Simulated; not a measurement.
# 192-atom supercell of wurtzite AlN, part 2 of 3

unnamed code, PAW. The steps go on from the part before.

### 3 Single point with HSE06

in.yaml

```yaml
crystal:
  lattice:
    - [12.455264, 0.000000, 0.000000]
    - [0.000000, 16.179862, 0.000000]
    - [0.000000, 0.000000, 9.967057]
  atoms:
    - { symbol: Al, position: [0.125000, 0.055556, 0.248500] }
    - { symbol: Al, position: [0.125000, 0.055556, 0.748500] }
    - { symbol: Al, position: [0.000000, 0.222222, 0.248500] }
    - { symbol: Al, position: [0.000000, 0.222222, 0.748500] }
    # ... 188 atom lines left out here ...
kpoints:
  mp_grid: { grid: [1, 1, 1] }
hamiltonian:
  xc: hse06
scf:
  occupations: { method: fermi_dirac, width: 0.01 }
output:
  forces: true
  eigenvalues: true
  populations: true
  eigenstates: { kpoints: [[0, 0, 0]], e_range: [-6.0, 6.0], localisation: true }
```

What it wrote:

```text
Pseudopotentials: kind: paw
Functional definition: HSE06
  parameter a = 0.25
  parameter omega = 0.11/bohr
  exchange = pbe_x - a*pbe_x_sr(omega) + a*exact_x_sr(omega)
  correlation = pbe_c
Crystal: 192 atoms, lattice volume = 2008.606 Å³
Basis set: ecut = 420 eV, 39231 PW (Γ), exchange–correlation on 180×240×144 points (8 copies of the dense FFT grid, shifted against one another)
Bands: 576, of which v1, the nominal top of the filled ones, is band 384 counted from 1 (383 counted from 0)
Symmetry: 192 space group operations
Space group: P63mc (ITA 186), of the structure as read, at distance tolerance 1.3e-4 Å
k-points: 1
Non-local potential: Al, projectors of the file, l = 0: 2, l = 1: 2, l = 2: 1
Non-local potential: N, projectors of the file, l = 0: 2, l = 1: 2, l = 2: 1
PAW form: soft (Blöchl's): semilocal exchange-correlation on the pseudo side does not see the compensation charge
PAW frozen core: Al, regenerated for the run's functional, and the local potential with it (the file was generated under x = pbe(κ = 0.804, μ = 0.2195149727645171), c = pbe(β = 0.06672455060314922))
PAW frozen core: N, regenerated for the run's functional, and the local potential with it (the file was generated under x = pbe(κ = 0.804, μ = 0.2195149727645171), c = pbe(β = 0.06672455060314922))
PAW one-centre angular grid: Al, 110 points (default); XC on 64 Gauss nodes
PAW one-centre angular grid: N, 110 points (default); XC on 64 Gauss nodes
Initial density: superposition of atomic densities (neutral atoms: chi_scale 0, normalization atom), corrected by the library's trained network
Initial wavefunctions: pseudopotential atomic-orbital guess
Functional: x = pbe(κ = 0.804, μ = 0.2195149727645171), c = pbe(β = 0.06672455060314922), warm-up for x = pbe(κ = 0.804, μ = 0.2195149727645171) + 0.25 (exact − pbe) at short range (hse, ω = 0.20786987370883472 Å⁻¹), c = pbe(β = 0.06672455060314922); HSE06 as pw.x's `hse` composes it (authors' and Libxc's form: `xc: wpbeh`)
SCF iter   1: F=—  HF=-88726.943247 eV  |F-HF|=—  |Δ(HF+E_count)|=         —  Δρ=1.04e-3  dr2=1.10e-2  ethr=1.77e-3  ⟨swp⟩=11.0  Hψ=3315  notcnv=0
preconditioner: auto → none  [insulator: Δε(μ)=4.172 eV  Ē_g=13.120 eV  σ=0.010 eV  W_gap=1.00  n_scr=432 (ndim 8)  ℏωp=23.0 eV  f_vac=0.000  D(μ)=0.00/eV (n_scr^D=0)]
SCF iter   2: F=—  HF=-88726.988312 eV  |F-HF|=—  |Δ(HF+E_count)|=   4.51e-2  Δρ=5.27e-4  dr2=2.49e-3  ethr=1.44e-6  ⟨swp⟩=16.0  Hψ=2847  notcnv=0  defer=1
SCF iter   3: F=-88726.991673 eV  HF=-88726.990739 eV  |F-HF|=9.33e-4  |Δ(HF+E_count)|=   2.43e-3  Δρ=2.16e-4  dr2=2.73e-4  ethr=3.24e-7  ⟨swp⟩=7.0  Hψ=998  notcnv=0  defer=1
SCF 1 stopped early in 3 iterations: F = -88726.991673 eV  dr2 = 2.73e-4
Initial density: handed on by an earlier stage of this run
Initial wavefunctions: those handed on with the density
Functional: x = pbe(κ = 0.804, μ = 0.2195149727645171) + 0.25 (exact − pbe) at short range (hse, ω = 0.20786987370883472 Å⁻¹), c = pbe(β = 0.06672455060314922); HSE06 as pw.x's `hse` composes it (authors' and Libxc's form: `xc: wpbeh`)
Exchange kernel: α = 0.2500, screened, ω = 0.2079 Å⁻¹, Wigner–Seitz truncation, v(0) = 973.7755 eV·Å³, q-mesh 1×1×1, nearest image of the exchange supercell L = 9.97 Å, pair-density grid 72×90×60, without the augmentation charges, whose exchange is taken in its separable form (sized by the pseudopotential files, 81×120×72 at the most), smooth part of the exact exchange by density-matrix convolutio [...]
Frozen-core exchange: fock
SCF iter   1: F=—  HF=-88771.787169 eV  |F-HF|=—  |Δ(HF+E_count)|=         —  Δρ=6.31e-3  dr2=3.74e-1  ethr=3.55e-7  ⟨swp⟩=20.0  Hψ=3817  notcnv=1
preconditioner: auto → none  [insulator: Δε(μ)=5.497 eV  Ē_g=15.115 eV  σ=0.010 eV  W_gap=1.00  n_scr=432 (ndim 8)  ℏωp=23.0 eV  f_vac=0.000  D(μ)=0.00/eV (n_scr^D=0)]
SCF iter   2: F=—  HF=-88771.650876 eV  |F-HF|=—  |Δ(HF+E_count)|=   1.36e-1  Δρ=2.83e-3  dr2=1.05e-1  ethr=3.55e-7  ⟨swp⟩=4.0  Hψ=2070  notcnv=0
SCF iter   3: F=—  HF=-88771.617641 eV  |F-HF|=—  |Δ(HF+E_count)|=   3.32e-2  Δρ=1.35e-4  dr2=2.27e-2  ethr=3.55e-7  ⟨swp⟩=5.0  Hψ=1955  notcnv=0
SCF iter   4: F=—  HF=-88771.860847 eV  |F-HF|=—  |Δ(HF+E_count)|=   2.43e-1  Δρ=5.18e-4  dr2=4.51e-3  ethr=3.78e-8  ⟨swp⟩=7.0  Hψ=2784  notcnv=0  defer=1
iter 5 solved again at ethr=8.20e-10 eV; its pass at ethr=3.78e-8 eV (dr2=6.30e-6 eV) is discarded
SCF iter   5: F=—  HF=-88771.859740 eV  |F-HF|=—  |Δ(HF+E_count)|=   1.11e-3  Δρ=2.88e-5  dr2=3.04e-4  ethr=8.20e-10  ⟨swp⟩=6.0  Hψ=2979  notcnv=0
SCF iter   6: F=—  HF=-88771.862382 eV  |F-HF|=—  |Δ(HF+E_count)|=   2.64e-3  Δρ=7.06e-5  dr2=1.28e-4  ethr=7.85e-10  ⟨swp⟩=7.0  Hψ=2563  notcnv=0  defer=1
SCF iter   7: F=-88771.862346 eV  HF=-88771.862348 eV  |F-HF|=1.39e-6  |Δ(HF+E_count)|=   3.44e-5  Δρ=9.99e-6  dr2=6.92e-6  ethr=7.85e-10  ⟨swp⟩=4.0  Hψ=1694  notcnv=0
SCF 2 stopped early in 7 iterations: F = -88771.862346 eV  dr2 = 6.92e-6
  Residual-converged pass: ⟨swp⟩=3.0  Hψ=1080  notcnv=0  max |occ|·‖R‖ = 6.0e-6 eV (tolerance 6.7e-6 eV)  dr2=6.96e-6  dr2_onsite=9.63e-8  max |Δocc| = 0.0e0
[... from here the SCF cycle lines were not kept, up to the last twenty ...]
hybrid outer 1: dexx = +2.695e-1 eV, tail = 1.53e-4 eV
SCF iter   1: F=—  HF=-88771.861308 eV  |F-HF|=—  |Δ(HF+E_count)|=         —  Δρ=9.66e-6  dr2=5.42e-7  ethr=9.94e-8  ⟨swp⟩=19.0  Hψ=1513  notcnv=0
preconditioner: auto → none  [insulator: Δε(μ)=5.544 eV  Ē_g=15.127 eV  σ=0.010 eV  W_gap=1.00  n_scr=432 (ndim 8)  ℏωp=23.0 eV  f_vac=0.000  D(μ)=0.00/eV (n_scr^D=0)]
SCF iter   2: F=—  HF=-88771.861311 eV  |F-HF|=—  |Δ(HF+E_count)|=   2.78e-6  Δρ=6.34e-6  dr2=1.87e-7  ethr=5.95e-11  ⟨swp⟩=8.0  Hψ=2199  notcnv=0  defer=1
SCF iter   3: F=-88771.861311 eV  HF=-88771.861311 eV  |F-HF|=7.18e-8  |Δ(HF+E_count)|=   2.15e-7  Δρ=3.05e-6  dr2=3.52e-8  ethr=2.23e-11  ⟨swp⟩=4.0  Hψ=971  notcnv=0  defer=1
SCF 3 converged in 3 iterations: F = -88771.861311 eV  dr2 = 3.52e-8
  Residual-converged pass: ⟨swp⟩=3.0  Hψ=963  notcnv=0  max |occ|·‖R‖ = 4.2e-6 eV (tolerance 4.4e-6 eV)  dr2=3.55e-8  dr2_onsite=4.92e-9  max |Δocc| = 0.0e0
hybrid outer 2: dexx = +9.265e-7 eV, tail = 9.12e-8 eV, Δε = 1.01e-3 eV (about 2.94e-5 eV left of the loop's levels), ΔF = 3.33e-4 eV/Å (tail 9.72e-5)
NSCF: frozen V_eff on 1 k-points
hybrid SCF converged: 2 outer / 10 inner (+3 warm-up), last move |dexx| = 9.27e-7 eV, tail = 9.12e-8 eV
Stability not checked: this state was not tested for a lower state beside it, because the functional holds exact exchange (a hybrid, or Hartree-Fock), whose exchange loop this test does not read (fock_operator; see scf.lower_state_search)
Free energy (F): -88771.861311 eV
Harris-Foulkes:  -88771.861311 eV  (|F-HF|=7.18e-8)
Internal energy: -88771.861311 eV  (E = F + TS)
E sigma→0 (E₀):  -88771.861311 eV
Fermi energy:    8.997734 eV
--- Per-component energies (eV) ---
  E_band       = 368.770487
  E_kinetic    = 15355.600756
  E_local      = -21489.181536  (includes V_loc(G=0)·N_el)
  E_nonlocal   = 5201.229241
  E_hartree    = 7505.783322
  E_xc         = -7929.649472
  E_vxc        = -8346.305882  (∫ρ·V_xc dr)
  E_exx        = -1721.064725  (= α·E_x^exact, valence–valence)
  E_paw        = -57297.762415  (= ΣΔE_a)
  E_vpaw       = -1922.024831  (= ΣTr[D̂ρ^β])
  E_aug_tail   = 0.009258  (compensation charges beyond the density's cutoff)
  E_ewald      = -28390.394203
  E_core_change = -6.431495  (= ΣΔE_core)
  E_smearing   = -0.000000  (= −TS)
  E_closure    = -0.000043  (closes the sum)
  Σ components = -88771.861311   (vs F -88771.861311, Δ=0.00e0)
--- Forces (eV/Å), atoms counted from 1 ---
  atom   1  Al     0.00000000     0.00706466    -0.00157231
  atom   2  Al     0.00000000     0.00706466    -0.00157231
  atom   3  Al    -0.00000000     0.00706466    -0.00157231
  atom   4  Al    -0.00000000     0.00706466    -0.00157231
  atom   5  Al     0.00000000     0.00706466    -0.00157231
  atom   6  Al     0.00000000     0.00706466    -0.00157231
  atom   7  Al     0.00000000     0.00706466    -0.00157231
  atom   8  Al     0.00000000     0.00706466    -0.00157231
  atom   9  Al     0.00000000     0.00706466    -0.00157231
  atom  10  Al     0.00000000     0.00706466    -0.00157231
  atom  11  Al     0.00000000     0.00706466    -0.00157231
  atom  12  Al     0.00000000     0.00706466    -0.00157231
  atom  13  Al    -0.00000000     0.00706466    -0.00157231
  atom  14  Al    -0.00000000     0.00706466    -0.00157231
  atom  15  Al     0.00000000     0.00706466    -0.00157231
  atom  16  Al     0.00000000     0.00706466    -0.00157231
  atom  17  Al     0.00000000     0.00706466    -0.00157231
  atom  18  Al     0.00000000     0.00706466    -0.00157231
  atom  19  Al     0.00000000     0.00706466    -0.00157231
  atom  20  Al     0.00000000     0.00706466    -0.00157231
  atom  21  Al     0.00000000     0.00706466    -0.00157231
  atom  22  Al     0.00000000     0.00706466    -0.00157231
  atom  23  Al     0.00000000     0.00706466    -0.00157231
  atom  24  Al    -0.00000000     0.00706466    -0.00157231
  atom  25  Al     0.00000000     0.00706466    -0.00157231
  atom  26  Al     0.00000000     0.00706466    -0.00157231
  atom  27  Al    -0.00000000     0.00706466    -0.00157231
  atom  28  Al    -0.00000000     0.00706466    -0.00157231
  atom  29  Al    -0.00000000     0.00706466    -0.00157231
  atom  30  Al    -0.00000000     0.00706466    -0.00157231
  atom  31  Al     0.00000000     0.00706466    -0.00157231
  atom  32  Al     0.00000000     0.00706466    -0.00157231
  atom  33  Al    -0.00000000     0.00706466    -0.00157231
  atom  34  Al    -0.00000000     0.00706466    -0.00157231
  atom  35  Al     0.00000000     0.00706466    -0.00157231
  atom  36  Al     0.00000000     0.00706466    -0.00157231
  atom  37  Al     0.00000000     0.00706466    -0.00157231
  atom  38  Al     0.00000000     0.00706466    -0.00157231
  atom  39  Al     0.00000000     0.00706466    -0.00157231
  atom  40  Al    -0.00000000     0.00706466    -0.00157231
  atom  41  Al     0.00000000     0.00706466    -0.00157231
  atom  42  Al    -0.00000000     0.00706466    -0.00157231
  atom  43  Al     0.00000000     0.00706466    -0.00157231
  atom  44  Al     0.00000000     0.00706466    -0.00157231
  atom  45  Al    -0.00000000     0.00706466    -0.00157231
  atom  46  Al    -0.00000000     0.00706466    -0.00157231
  atom  47  Al    -0.00000000     0.00706466    -0.00157231
  atom  48  Al    -0.00000000     0.00706466    -0.00157231
  atom  49  Al     0.00000000    -0.00706466    -0.00157231
  atom  50  Al    -0.00000000    -0.00706466    -0.00157231
  atom  51  Al     0.00000000    -0.00706466    -0.00157231
  atom  52  Al     0.00000000    -0.00706466    -0.00157231
  atom  53  Al     0.00000000    -0.00706466    -0.00157231
  atom  54  Al     0.00000000    -0.00706466    -0.00157231
  atom  55  Al    -0.00000000    -0.00706466    -0.00157231
  atom  56  Al    -0.00000000    -0.00706466    -0.00157231
  atom  57  Al    -0.00000000    -0.00706466    -0.00157231
  atom  58  Al    -0.00000000    -0.00706466    -0.00157231
  atom  59  Al    -0.00000000    -0.00706466    -0.00157231
  atom  60  Al    -0.00000000    -0.00706466    -0.00157231
  atom  61  Al     0.00000000    -0.00706466    -0.00157231
  atom  62  Al     0.00000000    -0.00706466    -0.00157231
  atom  63  Al     0.00000000    -0.00706466    -0.00157231
  atom  64  Al     0.00000000    -0.00706466    -0.00157231
  atom  65  Al    -0.00000000    -0.00706466    -0.00157231
  atom  66  Al     0.00000000    -0.00706466    -0.00157231
  atom  67  Al     0.00000000    -0.00706466    -0.00157231
  atom  68  Al    -0.00000000    -0.00706466    -0.00157231
  atom  69  Al    -0.00000000    -0.00706466    -0.00157231
  atom  70  Al    -0.00000000    -0.00706466    -0.00157231
  atom  71  Al    -0.00000000    -0.00706466    -0.00157231
  atom  72  Al    -0.00000000    -0.00706466    -0.00157231
  atom  73  Al    -0.00000000    -0.00706466    -0.00157231
  atom  74  Al    -0.00000000    -0.00706466    -0.00157231
  atom  75  Al     0.00000000    -0.00706466    -0.00157231
  atom  76  Al     0.00000000    -0.00706466    -0.00157231
  atom  77  Al     0.00000000    -0.00706466    -0.00157231
  atom  78  Al     0.00000000    -0.00706466    -0.00157231
  atom  79  Al     0.00000000    -0.00706466    -0.00157231
  atom  80  Al     0.00000000    -0.00706466    -0.00157231
  atom  81  Al    -0.00000000    -0.00706466    -0.00157231
  atom  82  Al    -0.00000000    -0.00706466    -0.00157231
  atom  83  Al    -0.00000000    -0.00706466    -0.00157231
  atom  84  Al    -0.00000000    -0.00706466    -0.00157231
  atom  85  Al    -0.00000000    -0.00706466    -0.00157231
  atom  86  Al    -0.00000000    -0.00706466    -0.00157231
  atom  87  Al    -0.00000000    -0.00706466    -0.00157231
  atom  88  Al    -0.00000000    -0.00706466    -0.00157231
  atom  89  Al     0.00000000    -0.00706466    -0.00157231
  atom  90  Al     0.00000000    -0.00706466    -0.00157231
  atom  91  Al    -0.00000000    -0.00706466    -0.00157231
  atom  92  Al    -0.00000000    -0.00706466    -0.00157231
  atom  93  Al    -0.00000000    -0.00706466    -0.00157231
  atom  94  Al    -0.00000000    -0.00706466    -0.00157231
  atom  95  Al    -0.00000000    -0.00706466    -0.00157231
  atom  96  Al    -0.00000000    -0.00706466    -0.00157231
  atom  97  N      0.00000000    -0.00953453     0.00155995
  atom  98  N      0.00000000    -0.00953453     0.00155995
  atom  99  N     -0.00000000    -0.00953453     0.00155995
  atom 100  N     -0.00000000    -0.00953453     0.00155995
  atom 101  N     -0.00000000    -0.00953453     0.00155995
  atom 102  N      0.00000000    -0.00953453     0.00155995
  atom 103  N      0.00000000    -0.00953453     0.00155995
  atom 104  N      0.00000000    -0.00953453     0.00155995
  atom 105  N      0.00000000    -0.00953453     0.00155995
  atom 106  N      0.00000000    -0.00953453     0.00155995
  atom 107  N     -0.00000000    -0.00953453     0.00155995
  atom 108  N     -0.00000000    -0.00953453     0.00155995
  atom 109  N     -0.00000000    -0.00953453     0.00155995
  atom 110  N     -0.00000000    -0.00953453     0.00155995
  atom 111  N      0.00000000    -0.00953453     0.00155995
  atom 112  N      0.00000000    -0.00953453     0.00155995
  atom 113  N      0.00000000    -0.00953453     0.00155995
  atom 114  N      0.00000000    -0.00953453     0.00155995
  atom 115  N      0.00000000    -0.00953453     0.00155995
  atom 116  N      0.00000000    -0.00953453     0.00155995
  atom 117  N      0.00000000    -0.00953453     0.00155995
  atom 118  N     -0.00000000    -0.00953453     0.00155995
  atom 119  N      0.00000000    -0.00953453     0.00155995
  atom 120  N     -0.00000000    -0.00953453     0.00155995
  atom 121  N     -0.00000000    -0.00953453     0.00155995
  atom 122  N     -0.00000000    -0.00953453     0.00155995
  atom 123  N     -0.00000000    -0.00953453     0.00155995
  atom 124  N     -0.00000000    -0.00953453     0.00155995
  atom 125  N      0.00000000    -0.00953453     0.00155995
  atom 126  N      0.00000000    -0.00953453     0.00155995
  atom 127  N      0.00000000    -0.00953453     0.00155995
  atom 128  N      0.00000000    -0.00953453     0.00155995
  atom 129  N      0.00000000    -0.00953453     0.00155995
  atom 130  N      0.00000000    -0.00953453     0.00155995
  atom 131  N     -0.00000000    -0.00953453     0.00155995
  atom 132  N     -0.00000000    -0.00953453     0.00155995
  atom 133  N     -0.00000000    -0.00953453     0.00155995
  atom 134  N     -0.00000000    -0.00953453     0.00155995
  atom 135  N     -0.00000000    -0.00953453     0.00155995
  atom 136  N     -0.00000000    -0.00953453     0.00155995
  atom 137  N      0.00000000    -0.00953453     0.00155995
  atom 138  N      0.00000000    -0.00953453     0.00155995
  atom 139  N     -0.00000000    -0.00953453     0.00155995
  atom 140  N      0.00000000    -0.00953453     0.00155995
  atom 141  N      0.00000000    -0.00953453     0.00155995
  atom 142  N     -0.00000000    -0.00953453     0.00155995
  atom 143  N      0.00000000    -0.00953453     0.00155995
  atom 144  N      0.00000000    -0.00953453     0.00155995
  atom 145  N     -0.00000000     0.00953453     0.00155995
  atom 146  N     -0.00000000     0.00953453     0.00155995
  atom 147  N     -0.00000000     0.00953453     0.00155995
  atom 148  N     -0.00000000     0.00953453     0.00155995
  atom 149  N      0.00000000     0.00953453     0.00155995
  atom 150  N     -0.00000000     0.00953453     0.00155995
  atom 151  N      0.00000000     0.00953453     0.00155995
  atom 152  N      0.00000000     0.00953453     0.00155995
  atom 153  N     -0.00000000     0.00953453     0.00155995
  atom 154  N     -0.00000000     0.00953453     0.00155995
  atom 155  N     -0.00000000     0.00953453     0.00155995
  atom 156  N     -0.00000000     0.00953453     0.00155995
  atom 157  N      0.00000000     0.00953453     0.00155995
  atom 158  N      0.00000000     0.00953453     0.00155995
  atom 159  N      0.00000000     0.00953453     0.00155995
  atom 160  N      0.00000000     0.00953453     0.00155995
  atom 161  N      0.00000000     0.00953453     0.00155995
  atom 162  N      0.00000000     0.00953453     0.00155995
  atom 163  N      0.00000000     0.00953453     0.00155995
  atom 164  N      0.00000000     0.00953453     0.00155995
  atom 165  N     -0.00000000     0.00953453     0.00155995
  atom 166  N     -0.00000000     0.00953453     0.00155995
  atom 167  N     -0.00000000     0.00953453     0.00155995
  atom 168  N     -0.00000000     0.00953453     0.00155995
  atom 169  N     -0.00000000     0.00953453     0.00155995
  atom 170  N     -0.00000000     0.00953453     0.00155995
  atom 171  N     -0.00000000     0.00953453     0.00155995
  atom 172  N     -0.00000000     0.00953453     0.00155995
  atom 173  N     -0.00000000     0.00953453     0.00155995
  atom 174  N      0.00000000     0.00953453     0.00155995
  atom 175  N      0.00000000     0.00953453     0.00155995
  atom 176  N      0.00000000     0.00953453     0.00155995
  atom 177  N      0.00000000     0.00953453     0.00155995
  atom 178  N     -0.00000000     0.00953453     0.00155995
  atom 179  N      0.00000000     0.00953453     0.00155995
  atom 180  N      0.00000000     0.00953453     0.00155995
  atom 181  N     -0.00000000     0.00953453     0.00155995
  atom 182  N     -0.00000000     0.00953453     0.00155995
  atom 183  N     -0.00000000     0.00953453     0.00155995
  atom 184  N      0.00000000     0.00953453     0.00155995
  atom 185  N      0.00000000     0.00953453     0.00155995
  atom 186  N      0.00000000     0.00953453     0.00155995
  atom 187  N      0.00000000     0.00953453     0.00155995
  atom 188  N      0.00000000     0.00953453     0.00155995
  atom 189  N     -0.00000000     0.00953453     0.00155995
  atom 190  N     -0.00000000     0.00953453     0.00155995
  atom 191  N     -0.00000000     0.00953453     0.00155995
  atom 192  N     -0.00000000     0.00953453     0.00155995
  max |Σ_I F_I| component: 1.19e-3 eV/Å
--- Band table (eV) ---
  k-point 0: bands = [... 372 lower levels ..., "5.6695", "5.6695", "5.6695", "5.8904", "5.8904", "5.8931", "5.8931", "5.9785", "5.9849", "6.0390", "6.0390", "6.2257", "11.7697", "12.7188", "12.7188", "12.8679", "12.8679", "13.0969", "13.0969", "13.1689", "13.1689", "13.1689", "13.1689", "13.1689", ... 180 higher levels ...]
--- Löwdin populations: 192 sites ---
  site symbol       q [e]
     0     Al      1.8667
     1     Al      1.8667
[... 190 atoms left out ...]
  spilling = 0.008737 (of n_electrons = 768.000000)
```

Run time: 1.8 min. Hardware: 1 × data-centre GPU with 8 threads, shared host; peak host memory 8 GiB.

Spacing of the frontier levels at the Γ point alone: 5.54 eV (6.226 to 11.770 eV).

Frontier states and how far they spread:

| level (eV) | spin | filling | atoms sharing it | main element | its share | largest atom |
| --- | --- | --- | --- | --- | --- | --- |
| -0.33 | both | 2.00 | 90.0 | N | 0.86 | – |
| -0.33 | both | 2.00 | 90.0 | N | 0.86 | – |
| -0.25 | both | 2.00 | 124.2 | N | 0.87 | – |
| -0.24 | both | 2.00 | 124.2 | N | 0.87 | – |
| -0.19 | both | 2.00 | 103.7 | N | 0.87 | – |
| -0.19 | both | 2.00 | 103.7 | N | 0.87 | – |
| 0.00 | both | 2.00 | 122.8 | N | 0.88 | – |
| 5.54 | both | 0.00 | 190.2 | N | 0.55 | – |

[end of part 2 of 3]
